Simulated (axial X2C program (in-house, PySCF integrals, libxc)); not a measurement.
**All-electron X2C curves of WLi⁻**

What are the state, bond length, wavenumber and bond energy of WLi⁻, and what does spin–orbit coupling change?

The runs use an in-house X2C program for linear molecules on PySCF integrals; all-electron X2C, W dyall-acv3z, Li dyall-av3z.

All values are calculated.

**1. The job**

task.json reads:

```json
{
 "zs": [
  74,
  3
 ],
 "q": -1,
 "bas": [
  "dyall-acv3z",
  "dyall-av3z"
 ],
 "levels": [
  "PBE0",
  "HF",
  "BLYP"
 ],
 "cc": true,
 "r0": 2.7,
 "thr": -1.0,
 "nmax": 90,
 "npts": 10,
 "nst": 2,
 "ntry": 6
}
```

Keys: zs atomic numbers; q charge; bas basis sets; levels methods (HF also brings MP2); cc coupled cluster on or off; r0 starting distance in Å; thr threshold in hartree for freezing inner shells (an s shell follows its p shell); nmax most natural virtual spinors; npts points asked for on the curve; nst determinants followed; ntry starts of the search.

Run with:

```bash
$ python so2c.py task.json out
```

Spin-free means the one-electron spin-free X2C Hamiltonian; two-component (2c) means X2C with spin–orbit coupling and atomic mean-field two-electron Coulomb and Gaunt terms. Basis: W dyall-acv3z contracted to [14s15p10d7f4g], Li dyall-av3z contracted to [9s9p3d]; Gaussian nuclei, density fitting. Masses: W 183.951 u, Li 7.016 u.

Notation: σ, π±, δ± give the projection m of an orbital's angular momentum (0, ±1, ±2), α and β its spin, Λ and M_S the sums; ω is the projection of a spinor's total angular momentum and Ω the sum. Logs are in hartree.

The results follow Hamiltonian by Hamiltonian and level by level.

**2. Which state to follow**

PBE0 moves the distance from 2.700 Å to 2.781 Å and compares determinants there.

Spin-free determinants:

```tsv
ΔE (eV)	state	open shells
0.00	M_S = 3, Λ = 0	beyond closed shells: 2 × σα, π+α, π-α, δ+α, δ-α
0.10	M_S = 2, Λ = 0	beyond closed shells: π+α, π-α, δ+α, δ-α
0.68	M_S = 2, Λ = 1	beyond closed shells: σα, π+α, π+β, π-α, δ+α, δ-α
0.68	M_S = 3, Λ = 1	beyond closed shells: σα, 2 × π+α, π-α, δ+α, δ-α
1.39	M_S = 4, Λ = 1	beyond closed shells: 3 × σα, 2 × π+α, π-α, δ+α, δ-α
1.46	M_S = 4, Λ = 0	beyond closed shells: 4 × σα, π+α, π-α, δ+α, δ-α
1.93	M_S = 3, Λ = 3	beyond closed shells: 2 × σα, 2 × π+α, π-α, δ+α
```

Two-component determinants:

| ΔE (eV) | state | open shells |
| --- | --- | --- |
| 0.00 | Ω = 3 | excess of +ω over −ω: ω = 1/2, ω = 5/2 |
| 0.10 | Ω = 2 | excess of +ω over −ω: ω = -1/2, ω = 5/2 |
| 0.68 | Ω = 1 | excess of +ω over −ω: ω = -3/2, ω = 5/2 |
| 0.69 | Ω = 4 | excess of +ω over −ω: ω = 3/2, ω = 5/2 |
| 1.46 | Ω = 4 | excess of +ω over −ω: 3 × ω = 1/2, ω = 5/2 |
| 1.47 | Ω = 5 | excess of +ω over −ω: 2 × ω = 1/2, ω = 3/2, ω = 5/2 |
| 1.47 | Ω = 2 | excess of +ω over −ω: 2 × ω = 1/2, ω = -3/2, ω = 5/2 |

**3. PBE0, spin-free**

State followed: M_S = 3, Λ = 0 (beyond closed shells: 2 × σα, π+α, π-α, δ+α, δ-α). The scan is laid around 2.781 Å, a first estimate of the minimum, and this SCF restarts from the orbitals of the search.

The SCF at the reference distance of 2.781 Å:

```text
spin-free X2C-1e  PBE0
basis functions 245  fitting functions 1136  grid points 5085
iter        total energy     max residual
   1     -16151.020402126     8.36e-06
   2     -16151.020402134     7.23e-06
   3     -16151.020402137     3.83e-06
   4     -16151.020402138     2.17e-06
converged
one-electron -22262.46281918  Coulomb 6399.76510286  exact exchange -81.34859088  xc functional -249.21693593  nuclear repulsion 42.24284100
```

Along the bond, energies from the lowest point:

```csv
R (Å),E (eV),μ (D),HOMO (eV),LUMO (eV),iterations
2.420,0.1671,-9.85,0.49,1.27,17
2.531,0.0710,-9.71,0.46,1.28,16
2.614,0.0293,-9.61,0.44,1.29,16
2.698,0.0065,-9.52,0.41,1.30,16
2.781,0.0000,-9.44,0.39,1.30,4
2.878,0.0071,-9.35,0.35,1.31,15
2.976,0.0262,-9.27,0.32,1.32,14
3.101,0.0637,-9.18,0.27,1.33,16
3.254,0.1208,-9.10,0.21,1.34,16
3.476,0.2149,-9.04,0.13,1.35,16
```

Dipoles are positive if Li is the positive end and refer to the centre of mass.

Outer orbitals at the reference distance:

```csv
symmetry,occupied,ε (eV),atomic character
σα,yes,-30.80,100% W f
π-α,yes,-30.80,100% W f
π+α,yes,-30.80,100% W f
δ-α,yes,-30.79,100% W f
δ+α,yes,-30.79,100% W f
φ-α,yes,-30.77,100% W f
φ+α,yes,-30.77,100% W f
σβ,yes,-30.40,100% W f
π-β,yes,-30.40,100% W f
π+β,yes,-30.40,100% W f
δ+β,yes,-30.39,100% W f
δ-β,yes,-30.39,100% W f
φ+β,yes,-30.37,100% W f
φ-β,yes,-30.37,100% W f
σα,yes,-2.48,"62% W s, 17% Li s, 14% Li p"
σα,yes,-1.02,"91% W d, 3% W s, 3% Li p"
π-α,yes,-0.90,"95% W d, 4% Li p"
π+α,yes,-0.90,"95% W d, 4% Li p"
δ-α,yes,-0.86,100% W d
δ+α,yes,-0.86,100% W d
σβ,yes,-0.67,"53% W s, 28% Li s, 15% Li p"
σα,yes,0.39,"39% Li s, 29% Li p, 24% W p"
σα,no,1.30,"84% Li p, 12% Li s, 3% W p"
π-α,no,1.32,99% Li p
π+α,no,1.32,99% Li p
σα,no,1.48,"57% Li s, 30% W p, 11% Li p"
```

PBE0 fields in the half plane through the axis: z from -2.4 to 5.1 Å across, distance from the axis 0.15 to 2.25 Å upwards; W lies at z = 0 and Li at z = 2.781 Å; the ELF is damped to zero where the density is low.

log10 density (e/bohr³). Ten even steps from '0' (-3.58 ) to '9' (1.80 ):
```
00001111111111111111100000
00111222222211111111111100
01112222322222211111111110
01122333333322222111111111
11223344444333222222111111
11223445554433322222221111
12233456765443334443222111
12234568986543335764222111
```

ELF. Ten even steps from '0' (0.01 ) to '9' (1.00 ):
```
00122333332222222357888876
01233344333333333468999988
12334444433444444568999999
22344433333445553347999999
23343333333346640001799999
23333345554346610000189999
23333354345336402990069999
33333455255435309997039999
```

Re = 2.783 Å, ωe = 263.0 cm⁻¹, ωexe = 2.3 cm⁻¹, Be = 0.322 cm⁻¹, De = 1.16 eV, μ = -9.44 D.

**4. HF, spin-free**

The SCF at the reference distance of 2.781 Å:

```text
spin-free X2C-1e  HF
basis functions 245  fitting functions 1136  grid points 5085
iter        total energy     max residual
   1     -16145.849238851     9.77e-01
   2     -16145.890423744     2.09e-02
   3     -16145.892509020     2.57e-02
   4     -16145.895899728     3.13e-03
   5     -16145.896543166     2.03e-03
   6     -16145.896906020     8.49e-04
   7     -16145.897008513     3.10e-04
   8     -16145.897040372     2.21e-04
   9     -16145.897056967     2.41e-04
  10     -16145.897073992     2.63e-04
  11     -16145.897089294     2.75e-04
  12     -16145.897104744     2.69e-04
  13     -16145.897114180     2.66e-04
  14     -16145.897133044     2.59e-04
  15     -16145.897252150     1.46e-04
  16     -16145.897195455     1.81e-04
  17     -16145.897258812     4.79e-05
  18     -16145.897258086     8.13e-05
  19     -16145.897259621     2.69e-05
  20     -16145.897259202     5.51e-05
  21     -16145.897260460     1.60e-05
  22     -16145.897260390     1.33e-05
  23     -16145.897260528     3.05e-06
  24     -16145.897260535     1.69e-06
  25     -16145.897260536     4.68e-07
converged
one-electron -22265.28085822  Coulomb 6402.80252742  exact exchange -325.66177074  xc functional 0.00000000  nuclear repulsion 42.24284100
```

No constants are quoted: the lowest point is the long end of the scan.

**5. BLYP, spin-free**

The SCF at the reference distance of 2.781 Å:

```text
spin-free X2C-1e  BLYP
basis functions 245  fitting functions 1136  grid points 5085
iter        total energy     max residual
   1     -16152.220110204     2.92e-01
   2     -16152.220974632     2.31e-02
   3     -16152.183562255     4.95e-02
   4     -16152.228249751     4.65e-03
   5     -16152.226608192     7.40e-03
   6     -16152.229503245     1.26e-03
   7     -16152.229599637     2.29e-04
   8     -16152.229603470     1.82e-04
   9     -16152.229606397     7.46e-05
  10     -16152.229606931     2.89e-05
  11     -16152.229607088     1.83e-05
  12     -16152.229607128     1.67e-06
  13     -16152.229607129     2.74e-06
converged
one-electron -22258.99211867  Coulomb 6396.20592608  exact exchange 0.00000000  xc functional -331.68625553  nuclear repulsion 42.24284100
```

Re = 2.739 Å, ωe = 277.3 cm⁻¹, ωexe = 2.34 cm⁻¹, Be = 0.3324 cm⁻¹, De = 1.08 eV, μ = -12.02 D.

**6. MP2, spin-free**

Correlated methods: 8 electrons correlated (frozen shells, counted by type: W 5 s, 4 p, 2 d, 1 f; Li 1 s), 324 virtual spinors in MP2.

Output of the correlated part at 2.781 Å:

```text
correlated 8  virtual 324  natural virtual 89  E(MP2) -0.121228701  MP2 remainder -0.003702113
iter   CCSD correlation   residual
   1     -0.126689521   1.50e-01
   2     -0.133665526   8.31e-02
   3     -0.135812345   4.25e-02
   4     -0.136900408   2.37e-02
   5     -0.137428874   1.11e-02
   6     -0.137465069   5.60e-03
   7     -0.137582899   3.18e-03
   8     -0.137608808   1.52e-03
   9     -0.137624508   7.48e-04
  10     -0.137626942   3.57e-04
  11     -0.137628226   1.90e-04
  12     -0.137628659   9.54e-05
  13     -0.137628928   5.00e-05
  14     -0.137629158   2.39e-05
  15     -0.137629348   1.20e-05
  16     -0.137629458   6.43e-06
  17     -0.137629530   3.71e-06
  18     -0.137629586   2.46e-06
  19     -0.137629628   1.43e-06
  20     -0.137629651   8.05e-07
  21     -0.137629659   4.51e-07
(T) -0.009205326  T1 0.1013  D1 0.2406  max T2 0.080
```

T1 in the output is the amplitude norm over the root of the electron number; divide by √2 for the Lee–Taylor value.

Coupled cluster ran at too few distances for a curve.

MP2: No constants are quoted: the lowest point is the short end of the scan.

**7. A higher determinant, spin-free**

State: M_S = 2, Λ = 0 (beyond closed shells: π+α, π-α, δ+α, δ-α).

Output at the reference distance:

```text
spin-free X2C-1e  PBE0
basis functions 245  fitting functions 1136  grid points 5085
iter        total energy     max residual
   1     -16151.016654042     1.32e-05
   2     -16151.016654062     2.16e-05
   3     -16151.016654074     7.86e-06
   4     -16151.016654082     5.84e-06
   5     -16151.016654092     3.62e-06
   6     -16151.016654094     1.59e-06
converged
one-electron -22262.05568929  Coulomb 6399.35251132  exact exchange -81.34665301  xc functional -249.20966412  nuclear repulsion 42.24284100
```

```csv
R (Å),E above the lowest PBE0 point (eV)
2.420,0.263
2.531,0.169
2.614,0.128
2.698,0.107
2.781,0.102
2.878,0.111
2.976,0.132
3.101,0.172
3.254,0.233
```

Re = 2.772 Å, ωe = 268.4 cm⁻¹, ωexe = 2.2 cm⁻¹, Be = 0.3246 cm⁻¹, μ = -9.60 D. ⟨S²⟩ = 7.03 against 6.00 for a pure state, so this determinant mixes spins. Te = 0.10 eV.

**8. The spin-free curves together**

Energy (eV) of the followed determinant, spin-free, from each level's lowest point:

```csv
R (Å),PBE0,HF,MP2 (spin-contaminated),BLYP
2.420,0.167,n/a,n/a,0.138
2.531,0.071,n/a,n/a,0.051
2.614,0.029,n/a,n/a,0.016
2.698,0.006,n/a,n/a,0.000
2.781,0.000,0.121,0.000,0.000
2.878,0.007,0.079,0.048,0.015
2.976,0.026,0.047,0.093,0.041
3.101,0.064,0.020,0.151,0.086
3.254,0.121,0.002,0.223,0.151
3.476,0.215,0.000,0.325,0.253
```

**9. PBE0, 2c**

State followed: Ω = 3 (excess of +ω over −ω: ω = 1/2, ω = 5/2). The scan is laid around 2.781 Å, a first estimate of the minimum, and this SCF restarts from the orbitals of the search.

The SCF at the reference distance of 2.781 Å:

```text
two-component X2C + atomic mean field  PBE0
basis functions 245  fitting functions 1136  grid points 5085
iter        total energy     max residual
   1     -16149.763977731     1.21e-05
   2     -16149.763977731     1.25e-05
converged
one-electron -22244.59851340  Coulomb 6397.08994445  exact exchange -81.31918419  xc functional -249.17192376  nuclear repulsion 42.24284100  atomic mean-field constant -14.00714183
```

Along the bond, energies from the lowest point:

```csv
R (Å),E (eV),μ (D),HOMO (eV),LUMO (eV),iterations
2.420,0.1617,-9.80,0.49,1.27,19
2.531,0.0680,-9.66,0.46,1.28,20
2.614,0.0275,-9.56,0.44,1.29,17
2.698,0.0057,-9.48,0.41,1.30,17
2.781,0.0000,-9.40,0.38,1.30,2
2.878,0.0077,-9.31,0.35,1.31,15
2.976,0.0273,-9.23,0.32,1.32,16
3.101,0.0652,-9.14,0.27,1.33,16
3.254,0.1226,-9.07,0.21,1.34,16
3.476,0.2170,-9.00,0.12,1.35,16
```

Dipoles are positive if Li is the positive end and refer to the centre of mass.

Outer spinors at the reference distance:

```tsv
ω	occupied	ε (eV)	atomic character	λ mixture
-5/2	yes	-31.98	100% W f	89% φ, 11% δ
-3/2	yes	-31.95	100% W f	78% δ, 22% π
-1/2	yes	-31.90	100% W f	66% π, 34% σ
1/2	yes	-31.85	100% W f	52% σ, 48% π
3/2	yes	-31.78	100% W f	63% δ, 37% π
5/2	yes	-31.70	100% W f	80% φ, 20% δ
7/2	yes	-29.89	100% W f	100% φ
5/2	yes	-29.84	100% W f	80% δ, 20% φ
3/2	yes	-29.78	100% W f	63% π, 37% δ
1/2	yes	-29.73	100% W f	52% π, 48% σ
-1/2	yes	-29.67	100% W f	66% σ, 34% π
-3/2	yes	-29.62	100% W f	78% π, 22% δ
-5/2	yes	-29.56	100% W f	89% δ, 11% φ
-7/2	yes	-29.50	100% W f	100% φ
1/2	yes	-2.46	62% W s, 17% Li s, 14% Li p	100% σ
-3/2	yes	-1.13	100% W d	99% δ, 1% π
-1/2	yes	-1.05	94% W d, 3% Li p	97% π, 3% σ
1/2	yes	-1.03	91% W d, 3% W s, 3% Li p	99% σ, 1% π
3/2	yes	-0.77	94% W d, 4% Li p	99% π, 1% δ
-1/2	yes	-0.68	53% W s, 27% Li s, 14% Li p	98% σ, 2% π
5/2	yes	-0.56	99% W d	100% δ
1/2	yes	0.38	39% Li s, 29% Li p, 24% W p	100% σ
1/2	no	1.30	83% Li p, 13% Li s, 4% W p	100% σ
-1/2	no	1.32	99% Li p	100% π
3/2	no	1.32	99% Li p	100% π
1/2	no	1.50	58% Li s, 29% W p, 12% Li p	100% σ
```

PBE0 fields in the half plane through the axis: z from -2.4 to 5.1 Å across, distance from the axis 0.15 to 2.25 Å upwards; W lies at z = 0 and Li at z = 2.781 Å; the ELF is damped to zero where the density is low.

log10 density (e/bohr³). Ten even steps from '0' (-3.58 ) to '9' (1.80 ):
```
00001111111111111111100000
00111222222211111111111100
01112222322222211111111110
01122333333322222111111111
11223344444333222222111111
11223445554433322222221111
12233456765443334443222111
12234568986543335764222111
```

ELF. Ten even steps from ' ' (0.01 ) to '@' (1.00 ):
```
    ..::::----------::::::::::::::--++##%%%%%%%%##**
  ..::------====------------------==**%%@@@@@@@@%%%%
..::----========------============++**%%@@@@@@@@@@@@
::::----====----------====++++++----==##@@@@@@@@@@@@
::----------------------==****==      ..##@@@@@@@@@@
::----------==++++++==--==****..        ..%%@@@@@@@@
::----------++==--==++----++==  ::@@@@    **@@@@@@@@
----------==++++::++++==--++--  @@@@@@##  --@@@@@@@@
```

Re = 2.779 Å, ωe = 262.7 cm⁻¹, ωexe = 2.26 cm⁻¹, Be = 0.3231 cm⁻¹, De = 1.17 eV, μ = -9.40 D.

**10. HF, 2c**

The SCF at the reference distance of 2.781 Å:

```text
two-component X2C + atomic mean field  HF
basis functions 245  fitting functions 1136  grid points 5085
iter        total energy     max residual
   1     -16144.549606551     9.73e-01
   2     -16144.588943810     1.97e-02
   3     -16144.592077849     2.07e-02
   4     -16144.594900840     4.78e-03
   5     -16144.595949800     3.89e-03
   6     -16144.596730807     2.89e-03
   7     -16144.597319871     1.93e-03
   8     -16144.597709010     1.23e-03
   9     -16144.597946187     1.32e-03
  10     -16144.598119022     1.40e-03
  11     -16144.598242213     1.46e-03
  12     -16144.598370938     1.52e-03
  13     -16144.598471038     1.57e-03
  14     -16144.598558060     1.59e-03
  15     -16144.598606431     1.59e-03
  16     -16144.598634511     1.59e-03
  17     -16144.598655644     1.59e-03
  18     -16144.598665888     1.59e-03
  19     -16144.598671979     1.58e-03
  20     -16144.598676098     1.58e-03
  21     -16144.598676738     1.58e-03
  22     -16144.598677166     1.58e-03
  23     -16144.598677168     1.58e-03
  24     -16144.598679902     1.58e-03
  25     -16144.598691923     1.59e-03
  26     -16144.598710926     1.60e-03
  27     -16144.598693552     1.59e-03
  28     -16144.598684848     1.58e-03
  29     -16144.598650525     1.56e-03
  30     -16144.598661535     1.56e-03
  31     -16144.598711226     1.57e-03
  32     -16144.598760109     1.59e-03
  33     -16144.598738876     1.57e-03
  34     -16144.598624775     1.49e-03
  35     -16144.598588329     1.48e-03
  36     -16144.598484623     1.40e-03
  37     -16144.598512954     1.43e-03
  38     -16144.598522800     1.44e-03
  39     -16144.598447396     1.38e-03
  40     -16144.598435335     1.38e-03
  41     -16144.598420454     1.37e-03
  42     -16144.598441161     1.38e-03
  43     -16144.598441532     1.38e-03
  44     -16144.598432707     1.36e-03
  45     -16144.598451673     1.37e-03
  46     -16144.598461050     1.37e-03
  47     -16144.598493191     1.39e-03
  48     -16144.598542684     1.43e-03
  49     -16144.598598266     1.47e-03
  50     -16144.598664273     1.51e-03
  51     -16144.598788758     1.56e-03
  52     -16144.598858772     1.57e-03
  53     -16144.598908865     1.57e-03
  54     -16144.598911844     1.56e-03
  55     -16144.598931691     1.56e-03
  56     -16144.598915118     1.55e-03
  57     -16144.598917236     1.55e-03
  58     -16144.598915454     1.55e-03
  59     -16144.598947164     1.56e-03
  60     -16144.598971929     1.56e-03
  61     -16144.599051335     1.58e-03
  62     -16144.599146769     1.59e-03
  63     -16144.599267519     1.62e-03
  64     -16144.599314339     1.62e-03
  65     -16144.599351434     1.61e-03
  66     -16144.599499058     1.62e-03
  67     -16144.599598479     1.60e-03
  68     -16144.599709293     1.59e-03
  69     -16144.599714022     1.57e-03
  70     -16144.599715575     1.55e-03
  71     -16144.599672305     1.54e-03
  72     -16144.599813655     1.52e-03
  73     -16144.599965131     1.49e-03
  74     -16144.600091259     1.44e-03
  75     -16144.600197538     1.38e-03
  76     -16144.600360898     1.30e-03
  77     -16144.600541118     1.19e-03
  78     -16144.600651868     1.11e-03
  79     -16144.600771600     9.98e-04
  80     -16144.600853605     9.16e-04
NOT converged
one-electron -22247.03183040  Coulomb 6399.74876182  exact exchange -325.55348420  xc functional 0.00000000  nuclear repulsion 42.24284100  atomic mean-field constant -14.00714183
```

No constants are quoted: too few points lie around the minimum for a second fit to confirm the first.

**11. BLYP, 2c**

Output at 2.781 Å:

```text
two-component X2C + atomic mean field  BLYP
basis functions 245  fitting functions 1136  grid points 5085
iter        total energy     max residual
   1     -16150.983446875     2.91e-01
   2     -16150.984797776     2.33e-02
   3     -16150.945920252     4.95e-02
   4     -16150.991729383     4.90e-03
   5     -16150.990126864     7.32e-03
   6     -16150.993070048     1.43e-03
   7     -16150.993192351     2.79e-04
   8     -16150.993195761     1.98e-04
   9     -16150.993199708     6.99e-05
  10     -16150.993200244     2.67e-05
  11     -16150.993200347     1.26e-05
  12     -16150.993200369     1.53e-06
  13     -16150.993200370     2.02e-06
converged
one-electron -22241.17121015  Coulomb 6393.57300510  exact exchange 0.00000000  xc functional -331.63069449  nuclear repulsion 42.24284100  atomic mean-field constant -14.00714183
```

Re = 2.736 Å, ωe = 276.5 cm⁻¹, ωexe = 2.33 cm⁻¹, Be = 0.3333 cm⁻¹, De = 1.08 eV, μ = -11.94 D.

**12. MP2, 2c**

Correlated methods: 8 electrons correlated (frozen shells, counted by type: W 5 s, 4 p, 2 d, 1 f; Li 1 s), 324 virtual spinors in MP2.

MP2: No constants are quoted: the reference is strongly spin-contaminated.

**13. A higher determinant, 2c**

State: Ω = 2 (excess of +ω over −ω: ω = -1/2, ω = 5/2).

Output at the reference distance:

```text
two-component X2C + atomic mean field  PBE0
basis functions 245  fitting functions 1136  grid points 5085
iter        total energy     max residual
   1     -16149.760248925     6.77e-06
   2     -16149.760248927     1.13e-05
   3     -16149.760248931     2.94e-06
   4     -16149.760248933     1.94e-06
converged
one-electron -22244.20322276  Coulomb 6396.68902469  exact exchange -81.31717467  xc functional -249.16457537  nuclear repulsion 42.24284100  atomic mean-field constant -14.00714183
```

```csv
R (Å),E above the lowest PBE0 point (eV)
2.420,0.256
2.531,0.164
2.614,0.125
2.698,0.105
2.781,0.101
2.878,0.111
2.976,0.133
3.101,0.174
3.254,0.235
```

Re = 2.766 Å, ωe = 268.1 cm⁻¹, ωexe = 2.17 cm⁻¹, Be = 0.326 cm⁻¹, μ = -9.53 D. Te = 0.10 eV.

**14. The 2c curves together**

Energy (eV) of the followed determinant, 2c, from each level's lowest point:

```csv
R (Å),PBE0,HF,MP2 (spin-contaminated),BLYP
2.420,0.162,0.270,0.363,0.134
2.531,0.068,0.160,0.239,0.049
2.614,0.028,0.105,0.174,0.015
2.698,0.006,0.068,0.124,0.000
2.781,0.000,n/a,n/a,0.001
2.878,0.008,0.029,0.046,0.016
2.976,0.027,0.020,0.002,0.042
3.101,0.065,0.009,0.000,0.087
3.254,0.123,0.000,0.061,0.152
3.476,0.217,0.004,0.162,0.254
```

The whole job took 4.5 min on 1 thread of Arm Neoverse V1, shared host.

**15. What came out**

Lowest determinant that the search found at its distance, spin-free: M_S = 3, Λ = 0 (beyond closed shells: 2 × σα, π+α, π-α, δ+α, δ-α).

Lowest determinant that the search found at its distance, 2c: Ω = 3 (excess of +ω over −ω: ω = 1/2, ω = 5/2).

```csv
Hamiltonian,level,Re (Å),ωe (cm⁻¹),De (eV)
spin-free,PBE0,2.783,263.0,1.16
spin-free,BLYP,2.739,277.3,1.08
2c,PBE0,2.779,262.7,1.17
2c,BLYP,2.736,276.5,1.08
```

No constants: spin-free HF (the lowest point is the long end of the scan); spin-free MP2 (the lowest point is the short end of the scan); 2c HF (too few points lie around the minimum for a second fit to confirm the first); 2c MP2 (the reference is strongly spin-contaminated).

Time per point (s) on 1 thread of Arm Neoverse V1, shared host (2c runs); the times are rough: PBE0 1.5, BLYP 0.65.

What this shows: At PBE0, going from spin-free to two-component changes Re by -5 mÅ, ωe by -0.1 %, which is small (part of it comes from the scalar share of the two-electron terms). It costs about 1.6 times the time. De moves by 0.00 eV; both De rest on single-determinant atoms, which can miss part of an open shell's spin–orbit lowering. The highest occupied level is positive at the mean-field levels quoted, but negative in the Hartree–Fock runs, so self-interaction plays a part.

De refers to W- + Li, each in the lowest determinant found, which need not be this curve's own limit. Each curve is one determinant whose occupation by symmetry is held fixed; it was picked as the lowest of a PBE0 search that is not exhaustive. De is counted from the lowest determinant-based energies of the atoms at the same level, without counterpoise correction. Density functionals use the spin component along the axis (collinear). With several unpaired electrons one determinant need not be a pure state.
